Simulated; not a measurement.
# Y-Ca mixtures: scan of ordered alloys across composition from a Python script

A script is to give a scan of ordered alloys across composition; the system is Y-Ca mixtures.

Computed with the Python package of the program. Level of theory: DFT PBEsol, plane waves, PAW.

### Step 1. The system

Y Fm-3m: It takes space group Fm-3m (No. 225, cubic). Conventional cell: a = 5.090 Å, b = 5.090 Å, c = 5.090 Å, α = 90.00°, β = 90.00°, γ = 90.00°. Y (site symmetry m-3m) is surrounded by 12 Y at 3.60 Å.

CaY3 Pm-3m: It takes space group Pm-3m (No. 221, cubic). Conventional cell: a = 5.215 Å, b = 5.215 Å, c = 5.215 Å, α = 90.00°, β = 90.00°, γ = 90.00°. Ca (site symmetry m-3m) has 12 Y at 3.69 Å as nearest neighbours. Y (site symmetry 4/mmm) has 4 Ca at 3.69 Å and 8 Y at 3.69 Å as nearest neighbours.

CaY P4/mmm: The structure is tetragonal, space group P4/mmm (No. 123). Conventional cell: a = 3.776 Å, b = 3.776 Å, c = 5.340 Å, α = 90.00°, β = 90.00°, γ = 90.00°. Ca (site symmetry 4/mmm) has 4 Ca at 3.78 Å and 8 Y at 3.78 Å as nearest neighbours. Around Y (site symmetry 4/mmm) lie 8 Ca at 3.78 Å and 4 Y at 3.78 Å.

Ca3Y Pm-3m: The structure is cubic, space group Pm-3m (No. 221). Conventional cell: a = 5.465 Å, b = 5.465 Å, c = 5.465 Å, α = 90.00°, β = 90.00°, γ = 90.00°. Around Ca (site symmetry 4/mmm) lie 8 Ca at 3.86 Å and 4 Y at 3.86 Å. Y (site symmetry m-3m) has 12 Ca at 3.86 Å as nearest neighbours.

Ca Fm-3m: The structure is cubic, space group Fm-3m (No. 225). Conventional cell: a = 5.590 Å, b = 5.590 Å, c = 5.590 Å, α = 90.00°, β = 90.00°, γ = 90.00°. Ca (site symmetry m-3m) is surrounded by 12 Ca at 3.95 Å.

No structure file is read: the coordinates are typed or built in the script.

### Step 2. The script

File y.py:

```python
"""Mixing of Y and Ca on the fcc lattice, after relaxing atoms and volume at fixed cell shape."""

from collections import Counter
import csv

import dft as az
import numpy as np

CUTOFF_EV = 630
SCF_TOL = 1e-08
MAX_ITERATIONS = 80
KSPACING = 0.26
OCCUPATIONS = "fermi_dirac"
SIGMA = 0.05


def fcc(first, a):
    return (
        az.Lattice.fcc(a)
        .space_group(225)
        .atom(first, (0, 0, 0))
        .primitive()
    )

A_FIRST, A_LAST = 5.09, 5.59


def solve(name, crystal):
    calc = (
        crystal.calculation()
        .functional(az.Functional.PBESOL)
        .basis(CUTOFF_EV, density_ratio=4)
        .mixing("msr1")
        .scf(tolerance=SCF_TOL, max_iterations=MAX_ITERATIONS)
        .kpoints(spacing=KSPACING)
        .occupations(OCCUPATIONS, width=SIGMA)
        .band_table()
    )
    calc = calc.relax(force_tolerance=0.01, fix_cell=["shape"])
    return calc.run()


def volume_per_atom(outcome):
    return abs(np.linalg.det(outcome.lattice.cell_ang)) / len(outcome.lattice.sites)


def counts(outcome):
    return Counter(site.symbol for site in outcome.lattice.sites)

# swap the mixed sites of the conventional cell one by one
phases = {}
for k in range(4 + 1):
    a = A_FIRST + (A_LAST - A_FIRST) * k / 4
    cell = fcc("Y", a).conventional().resolved()
    sites = [site.position for site in cell.sites if site.symbol == "Y"]
    for position in sites[:k]:
        cell = cell.substitution("Ca", at=position, replaces="Y")
    phases[f"Y{4 - k}Ca{k}"] = cell.resolved()

done = {}
for name, crystal in phases.items():
    done[name] = solve(name, crystal)
    print(f"{name}: {done[name].report['energy_sigma0_ev']:.4f} eV, {len(done[name].lattice.sites)} atoms")

# mixing quantities against the straight line between the end members, both on this lattice
x = {name: counts(o)["Ca"] / (counts(o)["Y"] + counts(o)["Ca"]) for name, o in done.items()}
first, last = min(x, key=x.get), max(x, key=x.get)
energy = {name: o.report["energy_sigma0_ev"] / len(o.lattice.sites) for name, o in done.items()}
volume = {name: volume_per_atom(o) for name, o in done.items()}
rows = []
for name in sorted(done, key=x.get):
    line = lambda table: (1 - x[name]) * table[first] + x[name] * table[last]
    rows.append((name, x[name], 1000 * (energy[name] - line(energy)), volume[name], 100 * (volume[name] / line(volume) - 1)))
with open("alloy.csv", "w", newline="") as handle:
    writer = csv.writer(handle)
    writer.writerow(["cell", "x(Ca)", "E_mix (meV/atom)", "V (A^3/atom)", "excess V (%)"])
    writer.writerows([round(v, 4) if isinstance(v, float) else v for v in row] for row in rows)
print(open("alloy.csv").read())
```

### Step 3. The input behind the calls

The package turns the script's settings into the engine's input (first run):

```yaml
crystal:
  lattice:
    - [5.09, 0.0, 0.0]
    - [3.116726103830014e-16, 5.09, 0.0]
    - [3.116726103830014e-16, 3.116726103830014e-16, 5.09]
  atoms:
    - { symbol: "Y", position: [0.0, 0.0, 0.0] }
    - { symbol: "Y", position: [0.0, 0.5, 0.5] }
    - { symbol: "Y", position: [0.5, 0.0, 0.5] }
    - { symbol: "Y", position: [0.5, 0.5, 0.0] }
basis:
  ecutwfc: 630.0
  ecutrho_ratio: 4
kpoints:
  mp_grid:
    kspacing: 0.26
hamiltonian:
  xc: pbesol
scf:
  max_iter: 80
  convergence:
    dr2_threshold: 1.0e-08
  mixing:
    algorithm: msr1
  occupations:
    method: fermi_dirac
    width: 0.05
relax:
  f_tol: 0.01
  cell:
    fix: [shape]
output:
  eigenvalues: true
```

### Step 4. Launch

Started as:

```
$ python y.py
```

Standard output:

```text
DeckWarning: relax.cell: scf.convergence.dr2_threshold = 1e-8 eV is looser than the 4e-10 eV advised for a relaxation that steers and ends on the stress (1e-10 eV for each atom of the cell: 4). What an SCF threshold leaves in a stress goes as its square root, [...]
Y4Ca0: -15180.2018 eV, 4 atoms
Y3Ca1: -13178.4239 eV, 4 atoms
Y2Ca2: -11176.8826 eV, 4 atoms
Y1Ca3: -9175.7192 eV, 4 atoms
Y0Ca4: -7174.9286 eV, 4 atoms
cell,x(Ca),E_mix (meV/atom),V (A^3/atom),excess V (%)
Y4Ca0,0.0,0.0,30.6738,0.0
Y3Ca1,0.25,114.8993,32.3398,-2.502
Y2Ca2,0.5,170.6482,34.517,-3.2205
Y1Ca3,0.75,131.9352,37.7287,-1.1342
Y0Ca4,1.0,0.0,40.6574,0.0
```

(Warnings from the package without file and line, shortened.)

Run time: 78 s. Hardware: 1 thread of Arm Neoverse V2, shared host; peak memory 0.57 GiB.

### Step 5. Run by run

The 5 runs, in the order started:

```
run          system  space group at the end  energy (eV/atom)  from the elements (meV/atom)  final volume (Å³/atom)  pressure (GPa)  SCF cycles in all  CPU time (s)
  1     Y (4 atoms)                   Fm-3m        -3795.0504                           0.0                   30.67            0.03                 14           8.1
  2  CaY3 (4 atoms)                   Pm-3m        -3294.6060                         114.9                   32.34            0.00                 24            14
  3   CaY (4 atoms)                  P4/mmm        -2794.2207                         170.6                   34.52            0.00                 25            26
  4  Ca3Y (4 atoms)                   Pm-3m        -2293.9298                         131.9                   37.73            0.04                 22            12
  5    Ca (4 atoms)                   Fm-3m        -1793.7322                           0.0                   40.66            0.00                 26            17
```

Energies are extrapolated to zero smearing width, as in the script. Totals carry meaning only in balanced differences at one level of theory.

### Step 6. How the relaxation of run 1 went

Relaxation path:

| step | E - E(step 1) (eV/cell) | largest force component (eV/Å) | pressure (GPa) | volume (Å³) |
| --- | --- | --- | --- | --- |
| 1 | 0.0000 | 0.0000 | -2.60 | 131.87 |
| 2 | -0.0778 | 0.0000 | 0.03 | 122.70 |
| 3 | -0.0778 | 0.0000 | 0.03 | 122.70 |

Step 1 is the start. Step 3 repeats the geometry before it on a plane-wave basis chosen anew for that cell, so its energy need not be comparable with the rows above.

|  | before | after | change |
| --- | --- | --- | --- |
| a (Å) | 5.090 | 4.969 | -2.4 % |
| b (Å) | 5.090 | 4.969 | -2.4 % |
| c (Å) | 5.090 | 4.969 | -2.4 % |
| volume (Å³/atom) | 32.97 | 30.67 | -7.0 % |
| shortest distance (Å) | 3.599 | 3.514 | -2.4 % |
| space group (0.01 Å) | Fm-3m | Fm-3m | same |

The run keeps the 192 symmetry operations of the start, so it could not have lowered the symmetry.

### Step 7. The relaxation of run 4, step by step

Step by step:

| step | E - E(step 1) (eV/cell) | largest force component (eV/Å) | pressure (GPa) | volume (Å³) |
| --- | --- | --- | --- | --- |
| 1 | 0.0000 | 0.0000 | -1.52 | 163.22 |
| 2 | -0.0494 | 0.0000 | -0.66 | 156.04 |
| 3 | -0.0595 | 0.0000 | 0.04 | 150.91 |
| 4 | -0.0595 | 0.0000 | 0.04 | 150.91 |

Step 1 is the start. Step 4 repeats the geometry before it on a plane-wave basis chosen anew for that cell, so its energy need not be comparable with the rows above.

|  | before | after | change |
| --- | --- | --- | --- |
| a (Å) | 5.465 | 5.324 | -2.6 % |
| b (Å) | 5.465 | 5.324 | -2.6 % |
| c (Å) | 5.465 | 5.324 | -2.6 % |
| volume (Å³/atom) | 40.80 | 37.73 | -7.5 % |
| shortest distance (Å) | 3.864 | 3.765 | -2.6 % |
| space group (0.01 Å) | Pm-3m | Pm-3m | same |

The run keeps the 48 symmetry operations of the start, so it could not have lowered the symmetry.

### Step 8. Outcome

| quantity | value |
| --- | --- |
| runs compared | 5 |
| energy of CaY3 (run 2) from the elements | 115 meV/atom |
| energy of CaY (run 3) from the elements | 171 meV/atom |
| energy of Ca3Y (run 4) from the elements | 132 meV/atom |

**Reading.** Mixing energies: +132 meV an atom at x(Y) = 0.25 (volume -1.1 % off the straight line), +171 meV an atom at x(Y) = 0.50 (volume -3.2 % off the straight line) and +115 meV an atom at x(Y) = 0.75 (volume -2.5 % off the straight line). All are positive, so the end members on this lattice are favoured over these cells. In run 1, the volume shrank by 7.0 % over 1 move, and the space group stayed Fm-3m. In run 4, the volume shrank by 7.5 % over 2 moves, and the space group stayed Pm-3m. Notes:
- For the metals among these cells the mesh is coarse, so their volumes and pressures are rough.
- Atoms and volume are relaxed with the cell's shape held, which in cells of lower than cubic symmetry can hide stresses and shift volumes.
- These are small ordered cells, with both end members on the same lattice, which need not be their own; they aren't random solutions. Differences under about 40 meV an atom lie within the error of mesh and functional.
- The cells are prototypes set up for this calculation and needn't exist.
